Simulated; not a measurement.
Debugging energies of removing a hydrogen of C2H6BFS, SMILES CBSCF (the DFT code, driven from Python).

`bde.py`:
```python
"""X-H bond energies of C2H6BFS without relaxation."""

import dft


def single_point(molecule, charge=0, unpaired=0):
    calc = (
        molecule.calculation()
        .basis(gaussian="6-31G*")  # atom-centred Gaussian functions
        .functional("hf")
    )
    if charge:
        calc = calc.charge(charge)
    if unpaired:
        calc = calc.spin("collinear", total=unpaired)
    report = calc.run(threads=1).report()
    if report["published_state_doubts"]:
        print("  doubts:", report["published_state_doubts"])
    return report["free_energy_ev"]

def without(molecule, index):
    rest = dft.Crystal.molecule()
    for i, site in enumerate(molecule.cartesian_sites):
        if i != index:
            rest = rest.atom(site.symbol, site.position_ang)
    return rest

mol = (
    dft.Crystal.molecule()
    .atom("C", (-1.5378, -0.4707, 0.7301))
    .atom("B", (-0.108, 0.0305, 1.0481))
    .atom("S", (1.3273, -0.8339, 0.2215))
    .atom("C", (1.4985, 0.3163, -1.1847))
    .atom("F", (2.462, -0.0744, -2.0334))
    .atom("H", (-1.7799, -0.2866, -0.3684))
    .atom("H", (-1.6878, -1.4896, 1.0014))
    .atom("H", (-2.2668, 0.2112, 1.2858))
    .atom("H", (0.0908, 0.932, 1.8539))
    .atom("H", (0.4741, 0.2646, -1.7265))
    .atom("H", (1.5929, 1.3436, -0.8073))
)

whole = single_point(mol, 0)
hydrogen = single_point(dft.Crystal.molecule().atom("H", (0, 0, 0)), 0, 1)
print(f"E(molecule) = {whole:.5f} eV, E(H) = {hydrogen:.5f} eV")
for index in [7, 8, 10]:
    radical = single_point(without(mol, index), 0, 1)
    print(f"H{index}: homolysis {23.060548 * (radical + hydrogen - whole):.1f} kcal/mol")
```

```console
$ python bde.py
Traceback (most recent call last):
  File "bde.py", line 43, in <module>
    whole = single_point(mol, 0)
  File "bde.py", line 16, in single_point
    report = calc.run(threads=1).report()
TypeError: 'dict' object is not callable
```

What is wrong, and how is it mended?

The fault: report is a dict, not a method. Mended:

```diff
--- before
+++ after
@@ -15,3 +15,3 @@
         calc = calc.spin("collinear", total=unpaired)
-    report = calc.run(threads=1).report()
+    report = calc.run(threads=1).report
     if report["published_state_doubts"]:
```

The mended script runs so:

`python bde.py` gives:
```text
E(molecule) = -16349.44423 eV, E(H) = -13.55761 eV
H7: homolysis 85.5 kcal/mol
H8: homolysis 86.3 kcal/mol
H10: homolysis 82.7 kcal/mol
```

Total energies depend on the basis set; only differences at equal settings carry meaning. The geometry is a force-field or estimated start, not a minimum of this method, and the basis set is short of its limit. All parts are taken at fixed geometry, without zero-point energy. Hartree-Fock leaves correlation out, so bond, atomisation and ionisation energies come out well too low. Hardware and time: 9.3 s on 1 thread of Arm Neoverse V1, on a shared host, peak memory 0.25 GiB.
